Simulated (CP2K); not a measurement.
# AlCCl3O (Al(CO)Cl3): AM1

Aim: the vertical ionisation energy of AlCCl3O (Al(CO)Cl3) at AM1, from 2 runs. 

The calculation is run with CP2K 2026.2.

2 further runs of the same task are left out: 1 that didn't finish, 1 set aside as unsound or not needed.

### Step 1. The molecule

The species is AlCCl3O (6 atoms), meant as a singlet with charge 0. SMILES: `[O+]#[C-]->[Al]([Cl])([Cl])[Cl]`. The shape comes from GFN2-xTB, which is rough for such elements, and wasn't checked as a minimum.

Bond lengths: Al1–C2 2.126 Å, C2–O3 1.121 Å, Al1–Cl4 2.071 Å, Al1–Cl5 2.021 Å, Al1–Cl6 2.048 Å. Angles: Al1–C2–O3 151.7°, C2–Al1–Cl4 79.8°, C2–Al1–Cl5 116.8°, C2–Al1–Cl6 90.7°, Cl4–Al1–Cl5 119.5°, Cl4–Al1–Cl6 114.7°, Cl5–Al1–Cl6 122.1°.

### Step 2. The energy at AM1

calc.inp

```
&GLOBAL
 PROJECT_NAME calc
 RUN_TYPE ENERGY
 PRINT_LEVEL MEDIUM
&END GLOBAL

&FORCE_EVAL
 METHOD Quickstep
 &DFT
  CHARGE 0
  MULTIPLICITY 1
  &QS
   METHOD AM1
   EPS_DEFAULT 1.0E-10
   &SE
    &COULOMB
     CUTOFF [angstrom] 50
     RC_RANGE [angstrom] 0
    &END COULOMB
    &EXCHANGE
     CUTOFF [angstrom] 50
     RC_RANGE [angstrom] 0
    &END EXCHANGE
   &END SE
  &END QS
  &POISSON
   PERIODIC NONE
   POISSON_SOLVER ANALYTIC
  &END POISSON
  &SCF
   SCF_GUESS ATOMIC
   EPS_SCF 1.0E-07
   MAX_SCF 40
   &OT ON
    MINIMIZER DIIS
    PRECONDITIONER FULL_ALL
   &END OT
   &OUTER_SCF
    EPS_SCF 1.0E-07
    MAX_SCF 8
   &END OUTER_SCF
  &END SCF
  &PRINT
   &MOMENTS
    PERIODIC F
    REFERENCE COM
    MAX_MOMENT 1
   &END MOMENTS
   &MO_CUBES
    NLUMO 1
    NHOMO -1
    WRITE_CUBE F
   &END MO_CUBES
   &HIRSHFELD OFF
   &END HIRSHFELD
  &END PRINT
 &END DFT
 &SUBSYS
  &CELL
   ABC [angstrom] 11 11.3 12
   PERIODIC NONE
  &END CELL
  &COORD
   Al    -0.225450     0.038150    -0.760120
   C      0.120520     0.267970     1.324740
   O      0.569730    -0.070910     2.294390
   Cl     1.841550    -0.082100    -0.717470
   Cl    -1.113530     1.583350    -1.713760
   Cl    -1.192820    -1.736460    -0.427780
  &END COORD
  &TOPOLOGY
   &CENTER_COORDINATES
   &END CENTER_COORDINATES
  &END TOPOLOGY
 &END SUBSYS
&END FORCE_EVAL
```

Command:

```
$ OMP_NUM_THREADS=1 cp2k.psmp calc.inp > calc.out
```

The log of the run, cut to the lines that bear on the results:

```text
CP2K| version string:                                       CP2K version 2026.2
[...]
 GLOBAL| Method name                                                        CP2K
[...]
 GLOBAL| Run type                                                         ENERGY
[...]
                             - Atoms:                                          6
[...]
                             - Spherical basis functions:                     24
[...]
 Number of electrons:                                                         34
[...]
     1 OT DIIS     0.15E+00    0.0     0.41011782       -54.6342890334 -5.46E+01
[...]
    22 OT DIIS     0.15E+00    0.0     0.00000010       -59.6558758834 -3.55E-12
  *** SCF run converged in    22 steps ***
  Core-core repulsion energy [eV]:                           2188.65007841772558
  Core Hamiltonian energy [eV]:                             -2668.18022315451753
  Two-electron integral energy [eV]:                        -2287.57758645355079
  Electronic energy [eV]:                                   -3811.96901638129248
  Total energy [eV]:                                        -1623.31893796356712
  Atomic reference energy [eV]:                              1617.14302388588180
  Heat of formation [kcal/mol]:                              -142.41997327806922
[...]
 SE_DIPOLE| Moment [Debye]          0.16297122      -0.92316729      -3.08302535
 SE_DIPOLE| Derivative [a.u.]       0.00000000       0.00000000       0.00000000
 *** WARNING in qs_scf_post_se.F:140 :: Printing of MO cube files not ***
 *** implemented for Semi-Empirical method.                           ***
 ENERGY| Total FORCE_EVAL ( QS ) energy [hartree]            -59.655875883447422
[...]
```

Wall time 1.1 s (1 thread of Arm Neoverse N1, shared host); peak memory 0.14 GiB.

### Step 3. The doublet cation, same level

gas.inp

```
&GLOBAL
  PROJECT gas
  RUN_TYPE ENERGY
  PRINT_LEVEL MEDIUM
&END GLOBAL
&FORCE_EVAL
  METHOD QUICKSTEP
  &DFT
    CHARGE 1
    MULTIPLICITY 2
    LSD T
    &QS
      METHOD AM1
      EPS_DEFAULT 1.0E-10
      &SE
        &COULOMB
          CUTOFF [angstrom] 50
          RC_RANGE [angstrom] 0
        &END COULOMB
        &EXCHANGE
          CUTOFF [angstrom] 50
          RC_RANGE [angstrom] 0
        &END EXCHANGE
      &END SE
    &END QS
    &POISSON
      PERIODIC NONE
      POISSON_SOLVER ANALYTIC
    &END POISSON
    &SCF
      SCF_GUESS ATOMIC
      EPS_SCF 1.0E-07
      MAX_SCF 50
      &OT
        MINIMIZER DIIS
        PRECONDITIONER FULL_SINGLE_INVERSE
      &END OT
      &OUTER_SCF
        EPS_SCF 1.0E-07
        MAX_SCF 8
      &END OUTER_SCF
    &END SCF
    &PRINT
      &MOMENTS
        PERIODIC F
        REFERENCE COM
        MAX_MOMENT 1
      &END MOMENTS
      &MO_CUBES
        NLUMO 1
        NHOMO -1
        WRITE_CUBE F
      &END MO_CUBES
      &HIRSHFELD OFF
      &END HIRSHFELD
    &END PRINT
  &END DFT
  ! structure
  &SUBSYS
    &CELL
      ABC 11 11.3 12
      PERIODIC NONE
    &END CELL
    &COORD
      Al    -0.225450     0.038150    -0.760120
      C      0.120520     0.267970     1.324740
      O      0.569730    -0.070910     2.294390
      Cl     1.841550    -0.082100    -0.717470
      Cl    -1.113530     1.583350    -1.713760
      Cl    -1.192820    -1.736460    -0.427780
    &END COORD
    &TOPOLOGY
      &CENTER_COORDINATES
      &END CENTER_COORDINATES
    &END TOPOLOGY
  &END SUBSYS
&END FORCE_EVAL
```

Command:

```
$ OMP_NUM_THREADS=1 cp2k.psmp -i gas.inp -o gas.out
```

The log of the run, cut to the lines that bear on the results:

```text
CP2K| version string:                                       CP2K version 2026.2
[...]
 GLOBAL| Method name                                                        CP2K
[...]
 GLOBAL| Run type                                                         ENERGY
[...]
                             - Atoms:                                          6
[...]
                             - Spherical basis functions:                     24
[...]
 Number of electrons:                                                         17
[...]
     1 OT DIIS     0.80E-01    0.0     0.15887000       -54.3006479567 -5.43E+01
[...]
    31 OT DIIS     0.80E-01    0.0     0.00000009       -59.2326270694 -1.58E-11
  *** SCF run converged in    31 steps ***
  Core-core repulsion energy [eV]:                           2188.65007841772558
  Core Hamiltonian energy [eV]:                             -2587.58973523402119
  Two-electron integral energy [eV]:                        -2425.72419040164505
  Electronic energy [eV]:                                   -3800.45183043484394
  Total energy [eV]:                                        -1611.80175201711813
  Atomic reference energy [eV]:                              1617.14302388588180
  Heat of formation [kcal/mol]:                               123.17266517174899
[...]
 SE_DIPOLE| Moment [Debye]          2.93331389       3.48644420      -2.82430537
 SE_DIPOLE| Derivative [a.u.]       0.00000000       0.00000000       0.00000000
 *** WARNING in qs_scf_post_se.F:140 :: Printing of MO cube files not ***
 *** implemented for Semi-Empirical method.                           ***
 ENERGY| Total FORCE_EVAL ( QS ) energy [hartree]            -59.232627069378964
[...]
```

Wall time 3.6 s (1 thread of Arm Neoverse N1, shared host); peak memory 0.14 GiB.

### Step 4. Results

At AM1:

| quantity | value |
| --- | --- |
| singlet AlCCl3O: total energy | -59.65588 Eh |
| singlet AlCCl3O: dipole moment | 3.22 D |
| singlet AlCCl3O: heat of formation | -142.4 kcal/mol |
| doublet cation: total energy | -59.23263 Eh |
| doublet cation: heat of formation | 123.2 kcal/mol |
| vertical ionisation energy (to the doublet cation) | 11.517 eV |

What this shows: The vertical ionisation energy comes to 11.52 eV (266 kcal/mol).
